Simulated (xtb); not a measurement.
# doublet C4H13NSi+ at GFN0-xTB

Aim: energy and forces of doublet C4H13NSi+. 

Program for the calculation: xtb 6.7.1.

15 further runs of the same task are left out: 15 set aside as unsound or not needed.

## (1) The molecule

C4H13NSi+ has 19 atoms, charge +1, and is taken as a doublet. SMILES of the parent species: `CNCC[SiH2]C`. The shape is that of a GFN2-xTB optimisation. This is one conformer, not always the lowest. That shape belongs to the parent species and isn't relaxed for this state.

Some bond lengths: C1–N2 1.447 Å, N2–C3 1.451 Å, C3–C4 1.520 Å, C4–Si5 1.908 Å, Si5–C6 1.896 Å, C1–H7 1.089 Å, C1–H8 1.101 Å, C1–H9 1.091 Å, N2–H10 1.016 Å, C3–H11 1.106 Å, C3–H12 1.094 Å, C4–H13 1.091 Å, C4–H14 1.089 Å, Si5–H15 1.466 Å, Si5–H16 1.476 Å, C6–H17 1.087 Å. Some angles: C1–N2–C3 113.7°, N2–C3–C4 108.6°, C3–C4–Si5 110.0°, C4–Si5–C6 110.9°, C1–N2–H10 109.6°, C3–N2–H10 108.9°, N2–C1–H7 109.2°, N2–C1–H8 113.4°, N2–C1–H9 108.8°, N2–C3–H11 112.5°.

## (2) Energy and forces at GFN0-xTB

Contents of in.coord:

```
$coord angs
     1.1885800     2.1244100    -0.4863700  C
     0.8486200     0.7221200    -0.5980700  N
     1.0998700    -0.0371200     0.6121300  C
     0.6122700    -1.4608600     0.4007600  C
    -1.0867700    -1.4477500    -0.4674700  Si
    -2.2700900    -0.2334300     0.3813500  C
     0.9928200     2.6178200    -1.4371600  H
     2.2396500     2.2987800    -0.2086100  H
     0.5569800     2.5789400     0.2779800  H
     1.3708500     0.3048300    -1.3635000  H
     2.1641700    -0.0150600     0.9128500  H
     0.5235200     0.4329900     1.4147800  H
     1.3292600    -2.0063300    -0.2142300  H
     0.5679000    -1.9775800     1.3587300  H
    -0.9538000    -1.1374500    -1.8939900  H
    -1.6327500    -2.8140900    -0.3475900  H
    -2.3572300    -0.4355900     1.4453600  H
    -1.9292100     0.7893800     0.2609600  H
    -3.2646300    -0.3040100    -0.0479100  H
$end
```

On the command line:

```
$ xtb --gfn 0 -c 1 -u 1 --grad --parallel 1 -- in.coord | tee xtb.out
```

Output:

```text
* xtb version 6.7.1
[...]
          :  # basis functions                  56          :
[...]
          :  # electrons                        37          :
[...]
 Zeroth order Hamiltonian       ...        0 min,  0.000 sec (  9.078%)
[...]
         ::                     SUMMARY                     ::
         :::::::::::::::::::::::::::::::::::::::::::::::::::::
         :: total energy             -18.735230519288 Eh    ::
         :: gradient norm              0.069752735211 Eh/a0 ::
         :: HOMO-LUMO gap              5.756294260801 eV    ::
         ::.................................................::
         :: H0 energy                -20.212294530966 Eh    ::
         :: repulsion energy           0.286500265346 Eh    ::
         :: electrostat energy         1.221315747408 Eh    ::
         :: -> Gsolv                   0.000000000000 Eh    ::
         ::    -> Gsasa                0.000000000000 Eh    ::
         ::    -> Gshift               0.000000000000 Eh    ::
         :: dispersion energy         -0.005275331642 Eh    ::
         :: short-range corr.         -0.025476669432 Eh    ::
         :: add. restraining           0.000000000000 Eh    ::
         :: total charge               1.000000000000 e     ::
         :::::::::::::::::::::::::::::::::::::::::::::::::::::
[...]
        19        1.0022           -0.4263138             -11.6006 (HOMO)
        20                         -0.2147738              -5.8443 (LUMO)
[...]
     #   Z          covCN         q      C6AA      α(0)
     1   6 C        3.691     0.001    23.174     6.968
     2   7 N        2.683    -0.845    43.333     9.856
     3   6 C        3.766     0.229    19.127     6.309
     4   6 C        3.703    -0.448    34.334     8.475
     5  14 Si       3.609     0.588   135.054    21.533
     6   6 C        3.650    -0.683    43.070     9.530
     7   1 H        0.925     0.160     1.325     1.800
     8   1 H        0.923     0.134     1.503     1.917
     9   1 H        0.924     0.146     1.422     1.865
    10   1 H        0.860     0.385     0.507     1.115
    11   1 H        0.922     0.094     1.842     2.123
    12   1 H        0.924     0.098     1.799     2.098
    13   1 H        0.924     0.195     1.127     1.660
    14   1 H        0.925     0.188     1.160     1.684
[...]
          | TOTAL ENERGY              -18.735230519288 Eh   |
          | GRADIENT NORM               0.069752735211 Eh/α |
          | HOMO-LUMO GAP               5.756294260801 eV   |
           -------------------------------------------------
[...]
```

Standard error:

```text
normal termination of xtb
```

Run time: 0.03 s. Hardware: 1 thread of Intel Xeon 6975P-C (Granite Rapids), shared host.

## (3) Results

Level: GFN0-xTB.

```
                      quantity          value
                  total energy   -18.73523 Eh
   HOMO energy (partly filled)      -11.60 eV
                   LUMO energy       -5.84 eV
             dispersion energy  -13.85 kJ/mol
      largest force on an atom     2.477 eV/Å
mean polarisability (D4 model)     86.9 bohr³
```
